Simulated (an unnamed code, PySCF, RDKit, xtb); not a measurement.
# CH3OSn: a search for the lowest isomer, part 2 of 2

Given the formula CH3OSn (odd number of electrons) and nothing else, which arrangement of the atoms is the most stable in the gas at 298.15 K, and what are its properties?

xtb, the unnamed code and PySCF; isolated molecules. The steps go on from the part before.

## (12) Free energies and the winner

Energies in kcal/mol from c250; G adds the thermal terms to the CCSD(T)/def2-SVP + MP2/def2-TZVPP - MP2/def2-SVP energy. The columns left of the relaxed level are at the tight-binding geometries.

```csv
label,SMILES,spin,GFN2-xTB,HF/STO-3G,r2SCAN-D4/def2-SVP,"r2SCAN-D4/def2-SVP, relaxed",HF/def2-SVP,MP2/def2-SVP,CCSD(T)/def2-SVP + MP2/def2-TZVPP - MP2/def2-SVP,G,share at equilibrium,T1
c250,[CH2][Sn][OH] ‡,doublet,0.0,0.0,0.0,0.0,0.0,0.0,0.0,0.0,56.2 %,0.018
c920b,[CH2][Sn][OH] ‡,doublet,-1.8,0.2,0.0,0.6,-0.1,0.5,0.6,0.1,43.8 %,0.018
c544b,[CH2][O][SnH],doublet,-6.2,21.4,8.2,1.0,9.5,10.1,15.4,14.3,< 0.1 %,0.032
c226,[CH2][O][SnH],doublet,-11.2,17.4,2.0,2.0,11.1,12.1,17.3,16.0,< 0.1 %,0.033
```

‡ marks the bonded skeleton alone, with all bonds drawn single: no Lewis structure was assigned that passes a check against the bond lengths.

Lowest found: c250, `[CH2][Sn][OH]` ‡, a doublet of point group Cs. Bond lengths: C1–Sn3 2.159 Å, O2–Sn3 2.019 Å, C1–H4 1.101 Å, O2–H5 0.968 Å, C1–H6 1.099 Å. Angles: C1–Sn3–O2 89.4°, Sn3–C1–H4 119.9°, Sn3–C1–H6 125.9°, Sn3–O2–H5 111.5°, H4–C1–H6 114.2°.

```xyz
6

C    -0.8457   -1.3204   -0.0863
O     0.5598    1.1716   -0.7626
Sn   -0.4929    0.5885    0.8587
H    -0.4366   -1.5215   -1.0880
H     0.8969    2.0734   -0.6608
H    -1.4170   -2.1558    0.3429
```

‡ marks the bonded skeleton alone, with all bonds drawn single: no Lewis structure was assigned that passes a check against the bond lengths.

## (13) Density, orbitals and dipole (PBE0/def2-TZVPD)

File input.yaml:

```yaml
crystal:
  periodic: [false, false, false]
  atoms:
    - {symbol: C, position_ang: [-0.845732, -1.320429, -0.086300]}
    - {symbol: O, position_ang: [0.559825, 1.171635, -0.762629]}
    - {symbol: Sn, position_ang: [-0.492861, 0.588459, 0.858702]}
    - {symbol: H, position_ang: [-0.436552, -1.521451, -1.088034]}
    - {symbol: H, position_ang: [0.896910, 2.073389, -0.660828]}
    - {symbol: H, position_ang: [-1.417050, -2.155813, 0.342949]}
basis:
  gaussian:
    orbitals: def2-TZVPD
magnetization:
  spin_polarized: true
  initial_magnetization: 1
hamiltonian:
  xc: pbe0
output:
  forces: true
  orbitals: {seedname: orbitals}
```

Run with:

```bash
$ dft run input.yaml --threads 1 --pin off --max-ram 2610MiB --events-out events.jsonl --progress --plain --runs-dir runs
```

Output, cut to the lines that bear on the results:

```text
Warning: RAYON_NUM_THREADS=1 ignored (pool sized by the plan → 1); use --threads N
Functional definition: PBE0
  name "PBE0"
[...]
999 factors; their error is unknown
[...]
mean field -8961.15055626 eV, -329.3162088567 hartree, gradient 7.0e-5 eV, S^2 0.755356; 2 other end points of the search recorded, 0 dependent functions left out
[...]
reference -8961.15059374 eV, -329.3162102338 hartree; 20, 19 occupied and 140, 141 virtual orbitals, 999 factors
Total energy: -8961.15059374 eV, -329.3162102338 hartree
Atom 0 at    -0.845732    -1.320429    -0.086300 Å, force    -0.005590    -0.088914    -0.065695 eV/Å
Atom 1 at     0.559825     1.171635    -0.762629 Å, force    -0.088399     0.273537     0.416118 eV/Å
Atom 2 at    -0.492861     0.588459     0.858702 Å, force     0.153666    -0.177330    -0.464734 eV/Å
Atom 3 at    -0.436552    -1.521451    -1.088034 Å, force    -0.139761     0.048880     0.324911 eV/Å
Atom 4 at     0.896910     2.073389    -0.660828 Å, force    -0.098251    -0.326404    -0.084768 eV/Å
Atom 5 at    -1.417050    -2.155813     0.342949 Å, force     0.178335     0.270231    -0.125832 eV/Å
Dipole moment:    -0.124329     0.065485     0.308182 e Å
```

It took 14 s on 1 thread of Arm Neoverse V1, shared host.

## (14) Frequencies after a tight-binding relaxation (GFN2-xTB)

File start.xyz:

```xyz
6
c250
C     -0.845732    -1.320429    -0.086300
O      0.559825     1.171635    -0.762629
Sn    -0.492861     0.588459     0.858702
H     -0.436552    -1.521451    -1.088034
H      0.896910     2.073389    -0.660828
H     -1.417050    -2.155813     0.342949
```

Run with:

```bash
$ xtb start.xyz --gfn 2 --ohess tight --uhf 1
```

Output, cut to the lines that bear on the results:

```text
* xtb version 6.7.1
[...]
          :  # basis functions                  21          :
[...]
          :  # electrons                        17          :
[...]
          :  Hamiltonian                  GFN2-xTB          :
[...]
          :  net charge                          0          :
          :  unpaired electrons                  1          :
[...]
   *** convergence criteria satisfied after 15 iterations ***
[...]
   *** GEOMETRY OPTIMIZATION CONVERGED AFTER 7 ITERATIONS ***
[...]
   *** convergence criteria satisfied after 3 iterations ***
[...]
         ::                     SUMMARY                     ::
         :::::::::::::::::::::::::::::::::::::::::::::::::::::
         :: total energy              -9.774588176360 Eh    ::
         :: gradient norm              0.000202168979 Eh/a0 ::
         :: HOMO-LUMO gap              2.817704031811 eV    ::
         ::.................................................::
         :: SCC energy                -9.831140063242 Eh    ::
         :: -> isotropic ES            0.029730542445 Eh    ::
         :: -> anisotropic ES          0.004496860984 Eh    ::
         :: -> anisotropic XC          0.002330783489 Eh    ::
         :: -> dispersion             -0.002634770088 Eh    ::
         :: repulsion energy           0.056551886882 Eh    ::
         :: add. restraining           0.000000000000 Eh    ::
         :: total charge               0.000000000000 e     ::
         :::::::::::::::::::::::::::::::::::::::::::::::::::::
[...]
         9        1.0000           -0.3323573              -9.0439 (HOMO)
        10                         -0.2288087              -6.2262 (LUMO)
[...]
     #   Z          covCN         q      C6AA      α(0)
     1   6          2.722    -0.180    32.683     9.359
     2   8          1.565    -0.545    23.955     6.604
     3  50          1.632     0.331   451.397    45.703
     4   1          0.925     0.072     2.061     2.245
     5   1          0.807     0.276     0.798     1.403
     6   1          0.925     0.046     2.369     2.407
[...]
          | TOTAL ENERGY               -9.774588176358 Eh   |
          | TOTAL ENTHALPY             -9.735909650160 Eh   |
          | TOTAL FREE ENERGY          -9.771783106858 Eh   |
          | GRADIENT NORM               0.000202163591 Eh/α |
[...]
```

## (15) Electronic excitations (TD-B3LYP/def2-SVPD)

Edit start.xyz of step 14 so:

```diff
@@ -1,3 +1,3 @@
 6
-c250
+CH3OSn
 C     -0.845732    -1.320429    -0.086300
```

File input.py:

```python
from pyscf import gto, dft, tdscf

mol = gto.M(
    atom='start.xyz',
    ecp={'Sn': 'def2-svp'},
    spin=1,
    charge=0,
    basis='def2-svpd',
    max_memory=1860,
    verbose=3,
)

mf = dft.UKS(mol, xc='b3lyp')
mf = mf.density_fit(auxbasis='def2-universal-jkfit')
mf.grids.level = 2
mf.max_cycle = 100
mf.kernel()
if not mf.converged:
    mf = mf.newton().run(mf.mo_coeff, mf.mo_occ)

etot = mf.e_tot
print('E = %.10f Eh' % etot)

td = mf.TDA()
td.nstates = 5
td.kernel()
td.analyze()
roots = td.e * 27.211386
osc = td.oscillator_strength()
print('state   eV      nm      f')
for i, (w, f) in enumerate(zip(roots, osc), 1):
    print('%3d %9.4f %8.1f %9.5f' % (i, w, 1239.842 / w, f))
```

Run with:

```bash
$ OMP_NUM_THREADS=1 python input.py
```

Output:

```text
WARN: HOMO -0.739282190297498 >= LUMO -0.739282190297505

converged SCF energy = -329.382733840218  <S^2> = 0.75420324  2S+1 = 2.0041988
E = -329.3827338402 Eh
Excitation energies (eV)
[1.66035093 3.12409173 3.64752277 3.87113947 4.01217833]

** Excitation energies and oscillator strengths **
state   eV      nm      f
  1    1.6604    746.7   0.00180
  2    3.1241    396.9   0.00362
  3    3.6475    339.9   0.01717
  4    3.8711    320.3   0.02884
  5    4.0122    309.0   0.01551
```

The roots found:

```csv
excited state,energy (eV),strength
1,1.660,0.0018
2,3.124,0.0036
3,3.648,0.0172
4,3.871,0.0288
5,4.012,0.0155
```

## (16) The cation at the same geometry (PBE0/def2-TZVPD)

Edit input.yaml of step 13 so:

```diff
@@ -10,11 +10,4 @@
 basis:
-  gaussian:
-    orbitals: def2-TZVPD
-magnetization:
-  spin_polarized: true
-  initial_magnetization: 1
-hamiltonian:
-  xc: pbe0
-output:
-  forces: true
-  orbitals: {seedname: orbitals}
+  gaussian: {orbitals: def2-TZVPD}
+total_charge: 1
+hamiltonian: {xc: pbe0}
```

Run with:

```bash
$ dft run input.yaml --threads 1 --pin off --max-ram 2610MiB --events-out events.jsonl --progress --plain --runs-dir runs
```

Output:

```text
Warning: RAYON_NUM_THREADS=1 ignored (pool sized by the plan → 1); use --threads N
[... 2 set-up lines as earlier in the session ...]
  parameter a = 0.25
  parameter kappa = 0.804
  parameter beta = 0.06672455060314922
  exchange = (1 - a)*pbe_x(kappa = kappa, mu = beta*pi^2/3) + a*exact_x
  correlation = pbe_c(beta = beta)
999 factors; their error is unknown
mean field evaluation 1: about -8914.4162 eV, gradient 1.2e2 eV
mean field evaluation 2: about -8727.5736 eV, gradient 2.6e2 eV
mean field evaluation 4: about -8896.9175 eV, gradient 1.3e2 eV
mean field evaluation 8: about -8951.8942 eV, gradient 5.4e-1 eV
mean field evaluation 16: about -8951.9624 eV, gradient 1.0e-2 eV
mean field evaluation 32: about -8951.9624 eV, gradient 4.1e-5 eV
mean field -8951.96242822 eV, -328.9785513788 hartree, gradient 7.1e-6 eV, S^2 0.000000; 3 other end points of the search recorded, 0 dependent functions left out
reference -8951.96246464 eV, -328.9785527175 hartree; 19, 19 occupied and 141, 141 virtual orbitals, 999 factors
Total energy: -8951.96246464 eV, -328.9785527175 hartree
```

Wall time 15 s (1 thread of Arm Neoverse V1, shared host).

Difference from the parent: 9.19 eV. Only this spin of the product was run; a higher spin can lie lower.

## (17) The anion at the same geometry (PBE0/def2-TZVPD)

Edit input.yaml of step 16 so:

```diff
@@ -10,4 +10,8 @@
 basis:
-  gaussian: {orbitals: def2-TZVPD}
-total_charge: 1
-hamiltonian: {xc: pbe0}
+  gaussian:
+    orbitals: def2-TZVPD
+total_charge: -1
+hamiltonian:
+  xc: pbe0
+scf:
+  lower_state_search: "off"
```

Run with:

```bash
$ dft run input.yaml --threads 1 --pin off --max-ram 2610MiB --events-out events.jsonl --progress --plain --runs-dir runs
```

Output, cut to the lines that bear on the results:

```text
Warning: RAYON_NUM_THREADS=1 ignored (pool sized by the plan → 1); use --threads N
[... 2 set-up lines as earlier in the session ...]
[...]
999 factors; their error is unknown
[...]
mean field -8962.53482018 eV, -329.3670796174 hartree, gradient 4.0e-6 eV, S^2 0.000000; 0 other end points of the search recorded, 0 dependent functions left out
reference -8962.53485612 eV, -329.3670809379 hartree; 20, 20 occupied and 140, 140 virtual orbitals, 999 factors
Total energy: -8962.53485612 eV, -329.3670809379 hartree
Checks for a lower state left out: stability, starts, cluster_reference, orbital_swaps, neighbouring_geometries, increment
```

Wall time 4.5 s (1 thread of Arm Neoverse V1, shared host).

Parent less the species with the added electron: 1.38 eV.

## (18) The quartet at the same geometry (PBE0/def2-TZVPD)

Edit input.yaml of step 17 so:

```diff
@@ -10,8 +10,4 @@
 basis:
-  gaussian:
-    orbitals: def2-TZVPD
-total_charge: -1
-hamiltonian:
-  xc: pbe0
-scf:
-  lower_state_search: "off"
+  gaussian: {orbitals: def2-TZVPD}
+magnetization: {spin_polarized: true, initial_magnetization: 3}
+hamiltonian: {xc: pbe0}
```

Run with:

```bash
$ dft run input.yaml --threads 1 --pin off --max-ram 2610MiB --events-out events.jsonl --progress --plain --runs-dir runs
```

Output, cut to the lines that bear on the results:

```text
Warning: RAYON_NUM_THREADS=1 ignored (pool sized by the plan → 1); use --threads N
[... 7 set-up lines as earlier in the session ...]
999 factors; their error is unknown
mean field evaluation 1: about -8949.5978 eV, gradient 4.7e1 eV
mean field evaluation 2: about -8891.6104 eV, gradient 1.2e2 eV
mean field evaluation 4: about -8957.9226 eV, gradient 1.1e1 eV
mean field evaluation 8: about -8958.4516 eV, gradient 1.2e-1 eV
mean field evaluation 16: about -8958.5262 eV, gradient 6.7e-4 eV
mean field -8958.52623947 eV, -329.2197669934 hartree, gradient 6.5e-5 eV, S^2 3.761943; 0 other end points of the search recorded, 0 dependent functions left out
reference -8958.52627735 eV, -329.2197683855 hartree; 21, 18 occupied and 139, 142 virtual orbitals, 999 factors
Total energy: -8958.52627735 eV, -329.2197683855 hartree
```

Wall time 9.9 s (1 thread of Arm Neoverse V1, shared host).

It lies 2.62 eV above the doublet.

## (19) Stability of the SCF solution (PBE0/def2-SVP)

File input.py:

```python
from pyscf import gto, dft

mol = gto.M(
    atom='''
C     -0.845732    -1.320429    -0.086300
O      0.559825     1.171635    -0.762629
Sn    -0.492861     0.588459     0.858702
H     -0.436552    -1.521451    -1.088034
H      0.896910     2.073389    -0.660828
H     -1.417050    -2.155813     0.342949
''',
    verbose=3,
    spin=1,
    basis='def2-svp',
    max_memory=1860,
    ecp={'Sn': 'def2-svp'},
)

mf = dft.UKS(mol, xc='pbe0')
mf = mf.density_fit(auxbasis='def2-universal-jkfit')
mf.max_cycle = 100
mf.grids.level = 3
mf.kernel()
if not mf.converged:
    mf = mf.newton().run(mf.mo_coeff, mf.mo_occ)

e_tot = mf.e_tot
print(f'total energy: {e_tot:.8f} hartree')
mo_i, mo_e, stable_i, stable_e = mf.stability(internal=True, external=True, return_status=True)
print('stable: internal', stable_i, 'external', stable_e)
```

Run with:

```bash
$ OMP_NUM_THREADS=1 python input.py
```

Output:

```text
WARN: HOMO -0.738849252465801 >= LUMO -0.738849252465805

converged SCF energy = -329.161430431007  <S^2> = 0.75526501  2S+1 = 2.0052581
total energy: -329.16143043 hartree
<class 'pyscf.df.df_jk.DFUKS'> wavefunction is stable in the internal stability analysis
<class 'pyscf.df.df_jk.DFUKS'> wavefunction is stable in the real -> complex stability analysis
<class 'pyscf.df.df_jk.DFUKS'> wavefunction has an UHF/UKS -> GHF/GKS instability
stable: internal True external False
```

The stability test raises a flag; for an open shell a flag towards a general spinor solution can be the free rotation of the spin.

## (20) Outcome

This closing draws on all 2 parts.

| quantity | value |
| --- | --- |
| lowest structure found | [CH2][Sn][OH] ‡, doublet, Cs |
| next finalist | [CH2][Sn][OH] ‡, doublet, 0.1 kcal/mol higher in G |
| share at equilibrium, among the finalists | 56.2 % |
| funnel | 46 starts, 24 minima at GFN2-xTB, 13 screening runs, 6 relaxed, 4 ranked |
| harmonic wavenumbers, lowest and highest (r2SCAN-D4/def2-SVP) | 175 and 3826 cm⁻¹ |
| rotational constants, same geometry | 0.2977, 0.2289, 0.1294 cm⁻¹ |
| dipole moment (PBE0/def2-TZVPD) | 1.63 D |
| HOMO energy (highest over α and β) (PBE0/def2-TZVPD) | -6.66 eV |
| LUMO energy (lowest over α and β) (PBE0/def2-TZVPD) | -3.08 eV |
| lowest excitation (TD-B3LYP/def2-SVPD) | 1.66 eV (f = 0.002) |
| strongest of the states computed, same level | 3.87 eV (f = 0.029) |
| vertical ionisation energy (to the singlet cation) | 9.19 eV |
| vertical electron affinity | 1.38 eV |
| vertical quartet less doublet | +2.62 eV |

The search ends on `[CH2][Sn][OH]` ‡. The next finalist is drawn with the same bonds. At 0.1 kcal/mol the two aren't resolved. r2SCAN-D4/def2-SVP, r2SCAN-D4/def2-SVP, relaxed, HF/def2-SVP and MP2/def2-SVP already put its bonding pattern lowest among the structures in one piece; GFN2-xTB favours the doublet [CH2][O][SnH]; HF/STO-3G favours the doublet [CH3][Sn]=[O] (c155, not a finalist). Spin-orbit coupling, which matters for elements this heavy, is left out. 2 minima inside the window were never screened. The stability test raises a flag; for an open shell a flag towards a general spinor solution can be the free rotation of the spin. Lowest found is not proven lowest: the search is finite, and each finalist counts with one conformer. Patterns outside the rules of the enumeration were met only by chance.

‡ marks the bonded skeleton alone, with all bonds drawn single: no Lewis structure was assigned that passes a check against the bond lengths.
